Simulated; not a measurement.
# Cu16CO slab: levels of theory, part 2 of 2

The task, for Cu16CO slab: compare levels of theory; the runs are relaxing the atoms, phonons and single point.

DFT PBE, scalar-relativistic, plane waves, PAW, and further levels as typed in the inputs.

## Step 3: Phonons

It takes the final geometry of step 2.

File input.yaml:

```yaml
crystal:
  lattice:
    - [5.112382028, 0.0, 0.0]
    - [2.556191014, 4.4274527101, 0.0]
    - [0.0, 0.0, 24.2613636694]
  atoms:
    - { symbol: Cu, position: [0.0, 0.0, 0.3709601868] }
    - { symbol: Cu, position: [0.5, 0.0, 0.3709601868] }
    - { symbol: Cu, position: [0.0, 0.5, 0.3709601868] }
    - { symbol: Cu, position: [0.5, 0.5, 0.3709601868] }
    - { symbol: Cu, position: [0.1666666666, 0.1666666667, 0.4569867289] }
    - { symbol: Cu, position: [0.6666666666, 0.1666666667, 0.4569867289] }
    - { symbol: Cu, position: [0.1666666667, 0.6666666667, 0.4569867289] }
    - { symbol: Cu, position: [0.6666666666, 0.6666666667, 0.4569867289] }
    - { symbol: Cu, position: [-0.1648918607, 0.3324355696, 0.541819506] }
    - { symbol: Cu, position: [0.3324562911, 0.3324355696, 0.541819506] }
    - { symbol: Cu, position: [-0.1666668352, 0.8333336705, 0.5455333649] }
    - { symbol: Cu, position: [0.3324563967, 0.8350872067, 0.5418221475] }
    - { symbol: Cu, position: [0.0001118232, 8.81663e-05, 0.630649718] }
    - { symbol: Cu, position: [0.4998000105, 8.81663e-05, 0.630649718] }
    - { symbol: Cu, position: [9.68043e-05, 0.4998063914, 0.6306379893] }
    - { symbol: Cu, position: [0.5000111439, 0.4999777122, 0.6251066577] }
    - { symbol: C, position: [0.16661771, 0.1667645799, 0.6892161887] }
    - { symbol: O, position: [0.1665700553, 0.1668598895, 0.7375588365] }
scf:
  occupations: { method: gaussian, width: 0.1 }
output: {}
hamiltonian:
  xc: pbe
kpoints:
  mp_grid: { grid: [6, 6, 1] }
efield:
  axis: 3
  dipole_correction: true
phonons:
  method: fd
  supercell: [1, 1, 1]
  amplitude: 0.015
  rigid_motions: translations
  displaced_sites: [16, 17]
```

Command:

```bash
dft run input.yaml --threads 8 --pin off --max-ram 12288MiB --backend cpu --events-out ev --progress --plain --runs-dir out
```

The program printed, cut to the lines that bear on the results:

```text
Warning: RAYON_NUM_THREADS=8 ignored (pool sized by the plan → 8); use --threads N
[...]
Pseudopotentials: kind: paw
Pseudopotential: Cu, paw, valence charge 19, recommended cutoff 420 eV (normal), Cu.paw
Pseudopotential: C, paw, valence charge 4, recommended cutoff 420 eV (normal), C.paw
Pseudopotential: O, paw, valence charge 6, recommended cutoff 420 eV (normal), O.paw
Functional definition: PBE
[...]
Crystal: 18 atoms, lattice volume = 549.152 Å³
Basis set: ecut = 420 eV, 10803 PW (Γ), exchange–correlation on 72×72×360 points (8 copies of the dense FFT grid, shifted against one another)
Bands: 189, of which v1, the nominal top of the filled ones, is band 157 counted from 1 (156 counted from 0)
Symmetry: 2 space group operations
k-points: 13 of 36 (time reversal used)
[...]
  symmetry images taken by strict's conditions (phonons.symmetry_images: auto; settled by no image being taken that strict refuses)
  force constants formed among 2 of 18 sites (C 16, O 17); the other 16 at rest. The modes move the named sites alone.
  the frequencies, the zero-point energy and the sums are of the block with the acoustic sum rule laid on its rows. Row sums over every site: 2.2e-4 eV/Å² at the most
  transpose residual: 2.4e-3 eV/Å²
  largest component of a force at the reference: 5.2e-4 eV/Å on a named site, 8.0e-2 eV/Å on a site at rest
  frequencies among the named sites at Γ of the cell (cm⁻¹): 116.44 116.74 215.32 218.73 277.04 1841.43
  unstable modes among the named sites: 0
  frequencies as built, with no sum rule (cm⁻¹): 116.44 116.74 215.32 218.74 277.03 1841.42
  zero-point energy: 0.172691 eV/cell   skipped modes (ω ≤ 0): 0
  not written: the harmonic force-constant file, the file of eigenvectors (these modes' are written with the force constants), the density of states and the dispersion, which are of every site
```

Wall time 5.4 min (8 threads of Arm Neoverse V1, shared host); peak memory 4.6 GiB.

## Step 4: Single point: LDA

It takes the final geometry of step 2.

input.yaml, as its differences from that of step 3:

```diff
@@ -26,5 +26,6 @@
   occupations: { method: gaussian, width: 0.1 }
-output: {}
+output:
+  forces: true
 hamiltonian:
-  xc: pbe
+  xc: lda
 kpoints:
@@ -34,7 +35 @@
   dipole_correction: true
-phonons:
-  method: fd
-  supercell: [1, 1, 1]
-  amplitude: 0.015
-  rigid_motions: translations
-  displaced_sites: [16, 17]
```

Command:

```bash
dft run input.yaml --threads 8 --pin off --max-ram 12288MiB --backend cpu --events-out ev --progress --plain --runs-dir out
```

The program printed, cut to the lines that bear on the results:

```text
Warning: RAYON_NUM_THREADS=8 ignored (pool sized by the plan → 8); use --threads N
[...]
[... 4 set-up lines as earlier in the session ...]
Functional definition: SPW92
[...]
Crystal: 18 atoms, lattice volume = 549.152 Å³
Basis set: ecut = 420 eV, 10803 PW (Γ)
Bands: 175, of which v1, the nominal top of the filled ones, is band 157 counted from 1 (156 counted from 0)
[... 2 set-up lines as earlier in the session ...]
k-points: 13 of 36 (time reversal used)
[...]
SCF converged after 12 iterations
Free energy (F): -105682.956716 eV
[...]
E sigma→0 (E₀):  -105682.946743 eV
Entropy (-TS):   -0.019944 eV (-1.108 meV/atom)
Fermi energy:    2.500267 eV
Dipole field:    D = -0.022795 V/Å  (p = -0.069179 e·Å, saw-weighted, corrected)
Work function:   Φ+ = 5.7053 eV   Φ− = 5.1523 eV
Levels:          The Fermi level and band energies are counted from a zero that moves with the ramp; work functions are not
[...]
--- Forces (eV/Å), atoms counted from 1 ---
  atom   1  Cu     0.02639471     0.01524383     0.51692935
  atom   2  Cu    -0.02639471     0.01524383     0.51692935
  atom   3  Cu     0.00000000    -0.03048663     0.51695254
  atom   4  Cu     0.00000000     0.00000435     0.49884565
  atom   5  Cu     0.00000000    -0.00010998    -0.04325947
  atom   6  Cu     0.00000000    -0.06371052     0.01328628
  atom   7  Cu    -0.05510956     0.03183766     0.01340783
  atom   8  Cu     0.05510956     0.03183766     0.01340783
[...]
```

It took 29 s on 8 threads of Arm Neoverse V1, shared host; peak memory 3.6 GiB.

## Step 5: Single point: RPBE

It takes the final geometry of step 2.

input.yaml, as its differences from that of step 4:

```diff
@@ -29,3 +29,3 @@
 hamiltonian:
-  xc: lda
+  xc: rpbe
 kpoints:
```

Command:

```bash
dft run input.yaml --threads 8 --pin off --max-ram 12288MiB --backend cpu --events-out ev --progress --plain --runs-dir out
```

The program printed, cut to the lines that bear on the results:

```text
[...]
SCF converged after 11 iterations
Free energy (F): -106903.097345 eV
[...]
E sigma→0 (E₀):  -106903.088244 eV
Entropy (-TS):   -0.018201 eV (-1.011 meV/atom)
Fermi energy:    3.034875 eV
Dipole field:    D = -0.025253 V/Å  (p = -0.076639 e·Å, saw-weighted, corrected)
Work function:   Φ+ = 5.2378 eV   Φ− = 4.6251 eV
Levels:          The Fermi level and band energies are counted from a zero that moves with the ramp; work functions are not
[...]
--- Forces (eV/Å), atoms counted from 1 ---
  atom   1  Cu     0.02721538     0.01571787    -0.15619326
  atom   2  Cu    -0.02721538     0.01571787    -0.15619326
  atom   3  Cu     0.00000000    -0.03143265    -0.15616775
  atom   4  Cu     0.00000000     0.00000381    -0.17593437
  atom   5  Cu     0.00000000    -0.00013854    -0.08631529
  atom   6  Cu     0.00000000    -0.08427019     0.00874244
  atom   7  Cu    -0.07290716     0.04211597     0.00891401
  atom   8  Cu     0.07290716     0.04211597     0.00891401
[...]
```

Run time: 26 s. Hardware: 8 threads of Arm Neoverse V1, shared host; peak memory 3.7 GiB.

## Step 6: Single point: revPBE

It takes the final geometry of step 2.

input.yaml, as its differences from that of step 5:

```diff
@@ -29,3 +29,3 @@
 hamiltonian:
-  xc: rpbe
+  xc: revpbe
 kpoints:
```

Command:

```bash
dft run input.yaml --threads 8 --pin off --max-ram 12288MiB --backend cpu --events-out ev --progress --plain --runs-dir out
```

The program printed, cut to the lines that bear on the results:

```text
[...]
SCF converged after 11 iterations
Free energy (F): -106878.296920 eV
[...]
E sigma→0 (E₀):  -106878.287713 eV
Entropy (-TS):   -0.018415 eV (-1.023 meV/atom)
Fermi energy:    3.008468 eV
Dipole field:    D = -0.024671 V/Å  (p = -0.074872 e·Å, saw-weighted, corrected)
Work function:   Φ+ = 5.2461 eV   Φ− = 4.6476 eV
Levels:          The Fermi level and band energies are counted from a zero that moves with the ramp; work functions are not
[...]
--- Forces (eV/Å), atoms counted from 1 ---
  atom   1  Cu     0.02711746     0.01566135    -0.10891197
  atom   2  Cu    -0.02711746     0.01566135    -0.10891197
  atom   3  Cu     0.00000000    -0.03131954    -0.10888630
  atom   4  Cu     0.00000000     0.00000380    -0.12851081
  atom   5  Cu     0.00000000    -0.00013684    -0.08296805
  atom   6  Cu     0.00000000    -0.08299627     0.00926376
  atom   7  Cu    -0.07180440     0.04147897     0.00943204
  atom   8  Cu     0.07180440     0.04147897     0.00943204
[...]
```

Wall time 26 s (8 threads of Arm Neoverse V1, shared host); peak memory 3.7 GiB.

## Step 7: Single point: PBE+D3(BJ)

It takes the final geometry of step 2.

input.yaml, as its differences from that of step 6:

```diff
@@ -29,3 +29,4 @@
 hamiltonian:
-  xc: revpbe
+  xc: pbe
+  dispersion: d3bj
 kpoints:
```

Command:

```bash
dft run input.yaml --threads 8 --pin off --max-ram 12288MiB --backend cpu --events-out ev --progress --plain --runs-dir out
```

The program printed, cut to the lines that bear on the results:

```text
Warning: RAYON_NUM_THREADS=8 ignored (pool sized by the plan → 8); use --threads N
[...]
[... 5 set-up lines as earlier in the session ...]
[...]
Crystal: 18 atoms, lattice volume = 549.152 Å³
Basis set: ecut = 420 eV, 10803 PW (Γ), exchange–correlation on 72×72×360 points (8 copies of the dense FFT grid, shifted against one another)
Bands: 175, of which v1, the nominal top of the filled ones, is band 157 counted from 1 (156 counted from 0)
[... 2 set-up lines as earlier in the session ...]
k-points: 13 of 36 (time reversal used)
[...]
SCF converged after 11 iterations
Free energy (F): -106823.605906 eV
[...]
E sigma→0 (E₀):  -106823.596553 eV
Entropy (-TS):   -0.018707 eV (-1.039 meV/atom)
Fermi energy:    2.881350 eV
Dipole field:    D = -0.023761 V/Å  (p = -0.072111 e·Å, saw-weighted, corrected)
Work function:   Φ+ = 5.3720 eV   Φ− = 4.7955 eV
Levels:          The Fermi level and band energies are counted from a zero that moves with the ramp; work functions are not
[...]
--- Forces (eV/Å), atoms counted from 1 ---
  atom   1  Cu     0.02681500     0.01548648     0.17335517
  atom   2  Cu    -0.02681500     0.01548648     0.17335517
  atom   3  Cu     0.00000000    -0.03097023     0.17338172
  atom   4  Cu     0.00000000     0.00000407     0.15364470
  atom   5  Cu     0.00000000    -0.00013234     0.00279118
  atom   6  Cu     0.00000000    -0.08013618     0.08759970
  atom   7  Cu    -0.06932779     0.04004869     0.08775783
  atom   8  Cu     0.06932779     0.04004869     0.08775783
[...]
```

Wall time 27 s (8 threads of Arm Neoverse V1, shared host); peak memory 3.7 GiB.

## Step 8: Single point: r2SCAN

It takes the final geometry of step 2.

input.yaml, as its differences from that of step 7:

```diff
@@ -29,4 +29,3 @@
 hamiltonian:
-  xc: pbe
-  dispersion: d3bj
+  xc: r2scan
 kpoints:
```

Command:

```bash
dft run input.yaml --threads 8 --pin off --max-ram 12288MiB --backend cpu --events-out ev --progress --plain --runs-dir out
```

The program printed, cut to the lines that bear on the results:

```text
[...]
SCF converged after 12 iterations
Free energy (F): -106914.490915 eV
[...]
E sigma→0 (E₀):  -106914.483192 eV
Entropy (-TS):   -0.015446 eV (-0.858 meV/atom)
Fermi energy:    2.774560 eV
Dipole field:    D = -0.025579 V/Å  (p = -0.077626 e·Å, saw-weighted, corrected)
Work function:   Φ+ = 5.4481 eV   Φ− = 4.8276 eV
Levels:          The Fermi level and band energies are counted from a zero that moves with the ramp; work functions are not
[...]
--- Forces (eV/Å), atoms counted from 1 ---
  atom   1  Cu     0.02902286     0.01676234     0.25942481
  atom   2  Cu    -0.02902286     0.01676234     0.25942481
  atom   3  Cu     0.00000000    -0.03352099     0.25945210
  atom   4  Cu     0.00000000     0.00000326     0.23811477
  atom   5  Cu     0.00000000    -0.00012541    -0.06989428
  atom   6  Cu     0.00000000    -0.07435300     0.00388280
  atom   7  Cu    -0.06432117     0.03715738     0.00403017
  atom   8  Cu     0.06432117     0.03715738     0.00403017
[...]
```

Wall time 57 s (8 threads of Arm Neoverse V1, shared host); peak memory 5.3 GiB.

## Step 9: Single point: r2SCAN+rVV10

It takes the final geometry of step 2.

input.yaml, as its differences from that of step 8:

```diff
@@ -30,2 +30,3 @@
   xc: r2scan
+  dispersion: rvv10
 kpoints:
```

Command:

```bash
dft run input.yaml --threads 8 --pin off --max-ram 12288MiB --backend cpu --events-out ev --progress --plain --runs-dir out
```

The program printed, cut to the lines that bear on the results:

```text
Warning: RAYON_NUM_THREADS=8 ignored (pool sized by the plan → 8); use --threads N
[...]
[... 1 set-up line as earlier in the session ...]
Pseudopotential: Cu, paw, valence charge 19, recommended cutoff 500 eV (meta_gga), Cu.paw
Pseudopotential: C, paw, valence charge 4, recommended cutoff 500 eV (meta_gga), C.paw
Pseudopotential: O, paw, valence charge 6, recommended cutoff 500 eV (meta_gga), O.paw
Functional definition: r2SCAN+rVV10
[...]
Crystal: 18 atoms, lattice volume = 549.152 Å³
Basis set: ecut = 500 eV, 14021 PW (Γ), exchange–correlation on 180×180×800 points (64 copies of the dense FFT grid, shifted against one another)
Bands: 175, of which v1, the nominal top of the filled ones, is band 157 counted from 1 (156 counted from 0)
[... 2 set-up lines as earlier in the session ...]
k-points: 13 of 36 (time reversal used)
[...]
SCF converged after 12 iterations
Free energy (F): -106896.621575 eV
[...]
E sigma→0 (E₀):  -106896.613937 eV
Entropy (-TS):   -0.015278 eV (-0.849 meV/atom)
Fermi energy:    2.741232 eV
Dipole field:    D = -0.023622 V/Å  (p = -0.071688 e·Å, saw-weighted, corrected)
Work function:   Φ+ = 5.4734 eV   Φ− = 4.9003 eV
Levels:          The Fermi level and band energies are counted from a zero that moves with the ramp; work functions are not
[...]
--- Forces (eV/Å), atoms counted from 1 ---
  atom   1  Cu     0.02898121     0.01673827     0.31082697
  atom   2  Cu    -0.02898121     0.01673827     0.31082697
  atom   3  Cu     0.00000000    -0.03347316     0.31085360
  atom   4  Cu     0.00000000     0.00000346     0.28953786
  atom   5  Cu     0.00000000    -0.00012540    -0.05908645
  atom   6  Cu     0.00000000    -0.07432801     0.01564490
  atom   7  Cu    -0.06429880     0.03714463     0.01579261
  atom   8  Cu     0.06429880     0.03714463     0.01579261
[...]
```

Wall time 74 s (8 threads of Arm Neoverse V1, shared host); peak memory 5.7 GiB.

## Step 10: Summary of results

What follows sums up all 2 parts.

| step | level | energy (eV) | gap on the mesh (eV) | time |
| --- | --- | --- | --- | --- |
| 2 | PBE | -106816.432 | 0.00 | 7.4 min |
| 4 | LDA | -105682.947 | n/a | 29 s |
| 5 | RPBE | -106903.088 | n/a | 26 s |
| 6 | revPBE | -106878.288 | n/a | 26 s |
| 7 | PBE+D3(BJ) | -106823.597 | n/a | 27 s |
| 8 | r2SCAN | -106914.483 | n/a | 57 s |
| 9 | r2SCAN+rVV10 | -106896.614 | n/a | 74 s |

Totals of different systems or levels have different zeros; only balanced differences at one level mean anything.

```
            quantity                               value
local modes (step 3)  116, 117, 215, 219, 277, 1841 cm⁻¹
```

In words: The modes of step 3 move 2 of the 18 atoms alone, the rest held, so they are local, harmonic estimates and the soft ones are least sound. Spin polarisation is off in the runs that give these values; a magnetic solution could lie lower.
